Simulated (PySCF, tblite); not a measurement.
# C₅H₈BClF₂: geometry, infrared bands and NMR shifts

Aim: predict the infrared bands and NMR shifts of C₅H₈BClF₂ (`CC(C)=C(Cl)CB(F)F`).

Programs: tblite 0.8.0 and PySCF 2.14.0, with density-fitted response routines of our own. Each step states its level of theory. These are calculated values for one molecule in the gas phase, unless marked as measured. Atoms are numbered from 0 throughout.

## (1) The molecule as given

17 atoms, charge 0, multiplicity 1; geometry from: force field or distance geometry start.

Bonds of the start (Å): C0–C1 1.47, C1–C2 1.50, C1–C3 1.35, C3–Cl4 1.77, C3–C5 1.48, C5–B6 1.59, B6–F7 1.45, B6–F8 1.46, C0–H9 1.14, C0–H10 1.09, C0–H11 1.11, C2–H12 1.11, C2–H13 1.10, C2–H14 1.10, C5–H15 1.11, C5–H16 1.09.

## (2) Relaxing the molecule with GFN2-xTB

What the job is given:

```
{"job": {"kind": "relax", "xc": "GFN2-xTB", "basis": "xTB"}, "charge": 0, "multiplicity": 1}
C     -1.205500     1.320600    -0.125200
C     -0.877700    -0.108500     0.028400
C     -1.937400    -1.053500     0.511000
C      0.355100    -0.582800    -0.229200
Cl     0.722300    -2.300900    -0.009200
C      1.459400     0.291300    -0.692700
B      2.616800     0.183600     0.394600
F      2.470700    -0.794900     1.451100
F      3.981100     0.437200    -0.047800
H     -2.339100     1.422000    -0.088800
H     -0.757200     1.919700     0.669300
H     -0.883600     1.677900    -1.122000
H     -2.358200    -1.538300    -0.390500
H     -2.687100    -0.459200     1.060700
H     -1.453300    -1.794300     1.166700
H      1.067500     1.328300    -0.588800
H      1.819200     0.063700    -1.698400
```

Run with:

```console
$ OMP_NUM_THREADS=1 python probes_run.py task.json out
```

The driver reads the jobs from task.json and runs them one after another.

The program printed:

```text
step      E/eV     max force
  0    -818.40179    4.109
  1    -819.04161    2.422
  2    -819.22236    3.424
  3    -819.39596    0.909
  4    -819.44833    0.644
  5    -819.49838    0.777
  6    -819.51689    0.588
  7    -819.55113    0.406
  8    -819.57055    0.415
  9    -819.58486    0.330
 10    -819.59326    0.235
 11    -819.59981    0.223
 12    -819.60423    0.176
 13    -819.60761    0.142
 14    -819.61059    0.113
 15    -819.61334    0.109
 16    -819.61531    0.108
 17    -819.61648    0.093
 18    -819.61734    0.096
 19    -819.61830    0.087
 20    -819.61963    0.092
 21    -819.62120    0.097
 22    -819.62255    0.092
 23    -819.62338    0.073
 24    -819.62392    0.071
 25    -819.62449    0.053
 26    -819.62511    0.061
 27    -819.62574    0.059
 28    -819.62632    0.079
 29    -819.62685    0.076
 30    -819.62742    0.055
 31    -819.62810    0.061
 32    -819.62899    0.072
 33    -819.63019    0.103
 34    -819.63181    0.122
 35    -819.63376    0.108
 36    -819.63556    0.099
 37    -819.63678    0.068
 38    -819.63745    0.046
 39    -819.63783    0.042
 40    -819.63810    0.030
 41    -819.63827    0.032
 42    -819.63838    0.023
 43    -819.63850    0.029
 44    -819.63865    0.032
 45    -819.63889    0.041
 46    -819.63922    0.054
 47    -819.63955    0.047
 48    -819.63988    0.046
 49    -819.64027    0.053
 50    -819.64080    0.069
 51    -819.64155    0.104
 52    -819.64261    0.113
 53    -819.64397    0.105
 54    -819.64477    0.142
 55    -819.64535    0.125
 56    -819.64641    0.059
 57    -819.64700    0.049
 58    -819.64774    0.071
 59    -819.64844    0.079
 60    -819.64934    0.078
 61    -819.65047    0.084
 62    -819.65173    0.088
 63    -819.65078    0.246
 64    -819.65325    0.068
 65    -819.65386    0.061
 66    -819.65536    0.181
 67    -819.65635    0.064
 68    -819.65684    0.065
 69    -819.65792    0.083
 70    -819.65851    0.065
 71    -819.65953    0.061
 72    -819.66049    0.052
 73    -819.66099    0.054
 74    -819.66142    0.059
 75    -819.66206    0.054
 76    -819.66257    0.072
 77    -819.66324    0.072
 78    -819.66372    0.038
 79    -819.66403    0.030
 80    -819.66412    0.025
 81    -819.66426    0.034
 82    -819.66435    0.030
 83    -819.66445    0.024
 84    -819.66451    0.020
 85    -819.66459    0.025
 86    -819.66468    0.028
 87    -819.66483    0.028
 88    -819.66501    0.032
 89    -819.66516    0.031
 90    -819.66528    0.026
 91    -819.66538    0.038
 92    -819.66554    0.031
 93    -819.66579    0.031
 94    -819.66607    0.039
 95    -819.66633    0.045
 96    -819.66667    0.045
 97    -819.66712    0.052
 98    -819.66747    0.089
 99    -819.66723    0.111
100    -819.66825    0.045
101    -819.66855    0.044
102    -819.66933    0.136
103    -819.67016    0.055
104    -819.67062    0.055
105    -819.66878    0.228
106    -819.67225    0.047
107    -819.67280    0.050
108    -819.67239    0.140
109    -819.67369    0.039
110    -819.67398    0.039
111    -819.67457    0.066
112    -819.67496    0.034
113    -819.67529    0.037
114    -819.67557    0.053
115    -819.67574    0.049
116    -819.67585    0.034
117    -819.67600    0.035
118    -819.67609    0.028
119    -819.67621    0.025
120    -819.67638    0.027
121    -819.67665    0.038
122    -819.67699    0.058
123    -819.67748    0.065
124    -819.67827    0.076
125    -819.67939    0.068
126    -819.67947    0.145
127    -819.68040    0.092
128    -819.68040    0.078
129    -819.68132    0.048
130    -819.68161    0.046
131    -819.68188    0.032
132    -819.68232    0.031
133    -819.68252    0.033
134    -819.68272    0.025
135    -819.68285    0.023
136    -819.68294    0.021
137    -819.68298    0.017
138    -819.68302    0.011
139    -819.68304    0.012
140    -819.68307    0.012
141    -819.68311    0.013
142    -819.68315    0.012
143    -819.68317    0.010
144    -819.68319    0.009
```

The steps of the relaxation: (not every step is listed)

| step | energy from step 0 (eV) | largest force (eV/Å) |
| --- | --- | --- |
| 0 | 0.0000 | 4.1086 |
| 1 | -0.6398 | 2.4216 |
| 2 | -0.8206 | 3.4239 |
| 3 | -0.9942 | 0.9089 |
| 4 | -1.0465 | 0.6442 |
| 5 | -1.0966 | 0.7775 |
| 6 | -1.1151 | 0.5877 |
| 7 | -1.1493 | 0.4058 |
| 8 | -1.1688 | 0.4151 |
| 21 | -1.2194 | 0.0972 |
| 34 | -1.2300 | 0.1217 |
| 47 | -1.2378 | 0.0466 |
| 60 | -1.2476 | 0.0784 |
| 73 | -1.2592 | 0.0540 |
| 86 | -1.2629 | 0.0276 |
| 99 | -1.2654 | 0.1114 |
| 112 | -1.2732 | 0.0343 |
| 125 | -1.2776 | 0.0680 |
| 138 | -1.2812 | 0.0114 |
| 139 | -1.2812 | 0.0121 |
| 140 | -1.2813 | 0.0124 |
| 141 | -1.2813 | 0.0135 |
| 142 | -1.2814 | 0.0121 |
| 143 | -1.2814 | 0.0105 |
| 144 | -1.2814 | 0.0092 |

Close pairs (by a distance rule), those that changed most:

| bond | before (Å) | after (Å) | change (Å) |
| --- | --- | --- | --- |
| B6–F8 | 1.456 | 1.316 | -0.140 |
| B6–F7 | 1.447 | 1.316 | -0.132 |
| C0–H9 | 1.139 | 1.086 | -0.053 |
| C0–C1 | 1.474 | 1.505 | +0.031 |
| C3–Cl4 | 1.771 | 1.742 | -0.029 |
| C3–C5 | 1.483 | 1.506 | +0.023 |
| C5–H15 | 1.113 | 1.094 | -0.020 |
| C2–H12 | 1.107 | 1.089 | -0.017 |

The end geometry stands in the next job.

## (3) Infrared spectrum with GFN2-xTB

What the job is given:

```
{"job": {"kind": "ir", "xc": "GFN2-xTB", "basis": "xTB"}, "charge": 0, "multiplicity": 1}
C     -1.040547     1.253598     0.052674
C     -0.837491    -0.237058     0.012084
C     -2.015790    -1.061310     0.425036
C      0.328807    -0.746228    -0.373223
Cl     0.609694    -2.465440    -0.392136
C      1.544001     0.042359    -0.784942
B      2.488329     0.431336     0.427897
F      2.042505     0.700204     1.636366
F      3.793737     0.543007     0.303535
H     -2.033502     1.482997     0.428107
H     -0.306417     1.724840     0.702996
H     -0.941605     1.689228    -0.941459
H     -2.872892    -0.820986    -0.203103
H     -2.281811    -0.830573     1.455985
H     -1.810554    -2.123847     0.346004
H      1.215910     0.958573    -1.284073
H      2.110627    -0.528670    -1.522734
```

The program printed:

```text
mode    cm-1     km/mol
  1      13.2      0.34
  2      42.4      1.17
  3      79.0      0.57
  4      98.5      0.08
  5     136.5      0.68
  6     147.4      0.82
  7     211.0      1.38
  8     282.1      1.47
  9     325.3      3.54
 10     334.8      0.70
 11     377.8      1.79
 12     392.2     22.43
 13     445.8     22.57
 14     455.6      1.26
 15     538.9     12.54
 16     668.8      9.58
 17     762.1      3.99
 18     798.2     39.52
 19     901.7     55.48
 20     977.0      0.80
 21     988.9     11.34
 22    1026.1     15.02
 23    1067.3      6.18
 24    1119.6      5.42
 25    1149.8     55.23
 26    1215.2     49.80
 27    1251.6     11.75
 28    1262.8    395.66
 29    1300.8    401.93
 30    1396.4     20.67
 31    1402.4      2.97
 32    1428.0     14.44
 33    1471.7      4.52
 34    1474.4      1.70
 35    1484.3      4.66
 36    1489.0      0.96
 37    1714.9      2.12
 38    2951.3      5.96
 39    2992.4      8.42
 40    2998.7     14.02
 41    3003.4     22.59
 42    3016.8     19.50
 43    3029.3     12.93
 44    3057.8     13.47
 45    3070.3     29.14
```

The strongest bands and the atoms that carry them (share of the mass-weighted mode):

| cm⁻¹ | km/mol | atoms |
| --- | --- | --- |
| 798 | 39.5 | C5 29 %, H16 17 %, H15 17 %, B6 11 % |
| 902 | 55.5 | C3 22 %, C0 16 %, C2 11 % |
| 1150 | 55.2 | C3 19 %, H16 18 %, C1 12 % |
| 1215 | 49.8 | H16 29 %, B6 24 %, C5 14 %, H15 14 % |
| 1263 | 395.7 | B6 61 %, F7 15 %, C5 15 % |
| 1301 | 401.9 | B6 56 %, H16 16 %, F8 10 % |
| 3003 | 22.6 | H12 46 %, H13 42 % |
| 3070 | 29.1 | H14 92 % |

## (4) Nuclear shieldings: PBE0/pcSseg-1

Settings changed since step 3:

```diff
@@ -1,2 +1,2 @@
-{"job": {"kind": "ir", "xc": "GFN2-xTB", "basis": "xTB"}, "charge": 0, "multiplicity": 1}
+{"job": {"kind": "nmr", "xc": "PBE0", "basis": "pcSseg-1"}, "charge": 0, "multiplicity": 1}
 C     -1.040547     1.253598     0.052674
```

With the program's defaults for keys left out, this is: GIAO PBE0/pcSseg-1 NMR shielding, non-relativistic, gas phase.

The program printed:

```text
coarse grid: 15272 points
cycle   1  E = -879.3802028405  dE =  1.068e+00  |g| = 6.924e-01  |ddm| = 3.779e+00
cycle   2  E = -879.3199254184  dE =  6.028e-02  |g| = 9.500e-01  |ddm| = 1.014e+00
cycle   3  E = -879.4668565616  dE = -1.469e-01  |g| = 1.114e-01  |ddm| = 6.134e-01
cycle   4  E = -879.4694425009  dE = -2.586e-03  |g| = 4.573e-02  |ddm| = 1.400e-01
cycle   5  E = -879.4698997105  dE = -4.572e-04  |g| = 1.531e-02  |ddm| = 5.034e-02
cycle   6  E = -879.4699474481  dE = -4.774e-05  |g| = 2.599e-03  |ddm| = 1.270e-02
cycle   7  E = -879.4699489184  dE = -1.470e-06  |g| = 7.543e-04  |ddm| = 3.280e-03
final grid: 145184 points
cycle   8  E = -879.5309169451  dE = -8.501e-05  |g| = 8.328e-03  |ddm| = 3.638e-02
cycle   9  E = -879.5309125246  dE =  4.420e-06  |g| = 9.064e-03  |ddm| = 1.725e-02
cycle  10  E = -879.5309335538  dE = -2.103e-05  |g| = 1.139e-03  |ddm| = 1.074e-02
cycle  11  E = -879.5309338265  dE = -2.727e-07  |g| = 3.366e-04  |ddm| = 1.853e-03
cycle  12  E = -879.5309338509  dE = -2.438e-08  |g| = 1.153e-04  |ddm| = 3.616e-04
cycle  13  E = -879.5309338534  dE = -2.580e-09  |g| = 4.565e-05  |ddm| = 1.381e-04
cycle  14  E = -879.5309338539  dE = -4.914e-10  |g| = 7.904e-06  |ddm| = 4.488e-05
converged SCF energy = -879.5309338539

GIAO shielding tensors (ppm)
atom      isotropic    diamagn.    paramagn.     s11        s22        s33       span
  0 C      165.513     249.477     -83.965    154.379    156.876    185.282     30.903
  1 C       50.304     261.530    -211.226    -57.294     55.721    152.486    209.780
  2 C      161.408     245.471     -84.063    148.477    152.205    183.542     35.066
  3 C       54.726     257.998    -203.273    -39.432     98.275    105.335    144.767
  4 Cl     699.802    1148.943    -449.140    522.066    622.102    955.238    433.172
  5 C      160.330     253.172     -92.842    143.195    154.673    183.120     39.925
  6 B       72.625     192.668    -120.044     48.671     80.953     88.249     39.578
  7 F      242.077     471.026    -228.949     58.088    293.030    375.113    317.024
  8 F      231.964     463.856    -231.892     49.335    287.771    358.784    309.449
  9 H       30.089      30.572      -0.483     25.228     29.348     35.690     10.462
 10 H       29.736      31.675      -1.939     24.578     30.069     34.563      9.985
 11 H       29.869      30.926      -1.057     25.702     28.441     35.465      9.762
 12 H       29.990      28.541       1.448     25.945     27.753     36.271     10.326
 13 H       29.917      28.990       0.927     26.071     27.670     36.010      9.939
 14 H       28.968      30.449      -1.481     22.947     31.293     32.663      9.717
 15 H       29.398      31.925      -2.527     24.981     29.422     33.790      8.810
 16 H       29.587      30.150      -0.564     24.853     29.619     34.287      9.434
```

Run time: 78 s. Hardware: 1 thread of Arm Neoverse N1, shared host; peak memory 0.88 GiB.

The references, computed at this level on geometries of the same kind, shield at (ppm): 1H TMS 31.72, 13C TMS 186.9, 19F CFCl3 170.9, 11B BF3·OEt2 100.1, 35Cl HCl 950. Their shielding less the atom's gives the shift. The references are single molecules in the gas phase, so shifts against H2O, NH3, PH3, H3PO4 or CFCl3 are not on the usual liquid scales and can be off by tens of ppm. Atoms listed in one row are averaged.

| atoms | environment | σ (ppm) | δ (ppm) | δ scaled to CDCl3 |
| --- | --- | --- | --- | --- |
| C1 | fully substituted alkene carbon | 50.3 | 136.6 | 131.4 |
| C3 | fully substituted alkene carbon | 54.7 | 132.2 | 127.1 |
| C5 | allylic sp3 CH2 bonded to B | 160.3 | 26.6 | 24.0 |
| C2 | allylic methyl carbon | 161.4 | 25.5 | 23.0 |
| C0 | allylic methyl carbon | 165.5 | 21.4 | 19.0 |
| H15, H16 | hydrogen on an allylic sp3 CH2 bonded to B | 29.49 | 2.22 | 2.20 |
| H12, H13, H14 | hydrogen on an allylic methyl carbon | 29.62 | 2.09 | 2.08 |
| H9, H10, H11 | hydrogen on an allylic methyl carbon | 29.90 | 1.82 | 1.82 |
| Cl4 | chlorine bonded to C | 700 | 250 | – |
| B6 | boron bonded to C, 2 F | 72.6 | 27.4 | – |
| F7, F8 | fluorine bonded to B | 237.0 | -66.1 | – |

The scaled column applies a straight-line fit of computed shieldings to shifts measured in CDCl3, with any fitted terms for Cl, Br or S neighbours, and one for carbons that bear F (root-mean-square error 0.16 ppm for H, 1.9 ppm for C).

Charges from the same density, by scheme (e):

| atoms | Mulliken | IAO | Hirshfeld | ESP fit |
| --- | --- | --- | --- | --- |
| C0 | -0.19 | -0.43 | -0.11 | -0.52 |
| C1 | -0.34 | 0.01 | 0.00 | 0.37 |
| C2 | -0.13 | -0.43 | -0.12 | -0.65 |
| C3 | -0.21 | -0.03 | 0.00 | -0.15 |
| Cl4 | -0.11 | -0.06 | -0.03 | -0.07 |
| C5 | -0.35 | -0.47 | -0.15 | -0.51 |
| B6 | 0.78 | 0.75 | 0.32 | 0.77 |
| F7, F8 | -0.28 | -0.31 | -0.14 | -0.30 |

Mayer bond orders: C0–C1 1.07, C1–C2 1.11, C1–C3 1.74, C3–Cl4 1.08, C3–C5 1.05, C5–B6 0.95, B6–F7 1.12, B6–F8 1.13.

Orbitals, density, ELF and potential are computed afterwards from the orbital file.

Frontier orbitals at PBE0/pcSseg-1, with the share of their density that lies nearest to each atom:

| orbital | energy (eV) | lies on |
| --- | --- | --- |
| HOMO | -6.79 | C1, C3 about 29 % each; Cl4 21 % |
| LUMO | -0.03 | B6 36 %; C1, C3 about 13 % each; F7, F8 about 8 % each |

ELF in a plane through or near 6 of the atoms.

Ten even steps from ' ' (0.00) to '@' (1.00):
```
                                                        
                                                        
                                                        
                                                        
                                  --++..                
                        ::++==--++@@@@@@::              
                        --####==%%@@@@@@::              
                          ++==##--@@@@--                
        ::--::..::++==::    **%%%%--    ....            
      ..==**==::++@@##==::..++::==++--%%@@@@--          
      ..==##==..**@@==**##==%%--::%%**@@@@@@++          
        --==::  --**++##++******++##--%%@@%%--          
                ..::..::++##++..  ++%%##--..            
                    ..++##++##++  --@@@@**              
                    **%%==%%::%%--  ##@@++              
                  ..##%%##..**@@**                      
                    ==**######**==..                    
                      ..........                        
                                                        
                                                        
```
The map spans 12.8 Å across and 10.3 Å up, centred on the molecule. Atoms in the plane (x, y in Å): C0 (0.8, 1.4), C1 (0.9, -0.1), C3 (-0.2, -0.8), Cl4 (-0.2, -2.6), H9 (1.8, 1.8), H12 (2.9, -0.3).

log10 of the density (e/Å³) in the same plane.

Ten even steps from ' ' (-4.0) to '@' (1.7):
```
                                                        
                                                        
                                                        
                        ..::::::::::....                
                    ..::----========--::..              
                ....::--==++++******++==--..            
            ....::::----==++**######**==--::            
      ..::--------========**##@@####++==--::..          
    ..--====++++++++++++==++**####**++====--::..        
    ::==++****++****##******######********++--::        
    ::==++****++**######**####%%##########++==::..      
    ..--==++++++++****####@@####****####**++--::..      
      ..------====++++****##**++++******++==--::        
          ..::::--==++**######**++++**++==--::..        
            ....::--++**##@@##**++==++====::..          
                ::--++**##%%##**++==----::..            
                ..::==++******++==--::..                
                  ..----======----::                    
                    ..::::--::::....                    
                          ....                          
```
The map spans 12.8 Å across and 10.3 Å up, centred on the molecule. Atoms in the plane (x, y in Å): C0 (0.8, 1.4), C1 (0.9, -0.1), C3 (-0.2, -0.8), Cl4 (-0.2, -2.6), H9 (1.8, 1.8), H12 (2.9, -0.3).

On the surface of density 0.002 e/bohr³ the electrostatic potential runs from -0.71 V near F8 to 1.69 V near B6.

## (5) Results

| quantity | value |
| --- | --- |
| strongest single infrared mode (GFN2-xTB) | 1301 cm⁻¹, 402 km/mol |
| zero-point energy (GFN2-xTB) | 77.7 kcal/mol |
| 13C shifts against TMS (PBE0/pcSseg-1) | 136.6, 132.2, 26.6, 25.5, 21.4 ppm |
| 1H shifts against TMS (PBE0/pcSseg-1, means over atoms taken as alike) | 2.22, 2.09, 1.82 ppm |
| 35Cl shifts against HCl (PBE0/pcSseg-1) | 250 ppm |
| 11B shifts against BF3·OEt2 (PBE0/pcSseg-1) | 27.4 ppm |
| 19F shifts against CFCl3 (PBE0/pcSseg-1, means over atoms taken as alike) | -66.1 ppm |
| surface potential, least and greatest | -0.71 V and 1.69 V |

**Reading.** Relaxing lowered the energy by 1.281 eV in 144 steps; the close pair that moved most is B6–F8, from 1.456 to 1.316 Å. All 45 modes are real, so the xTB geometry is a minimum. The strongest single mode, at 1301 cm⁻¹, moves mainly B6. Unscaled tight-binding wavenumbers are off by several per cent, some by more. Its intensities can rank the bands wrongly. At PBE0/pcSseg-1: The largest span, 433 ppm, is at Cl4, where the paramagnetic term is -449 ppm.
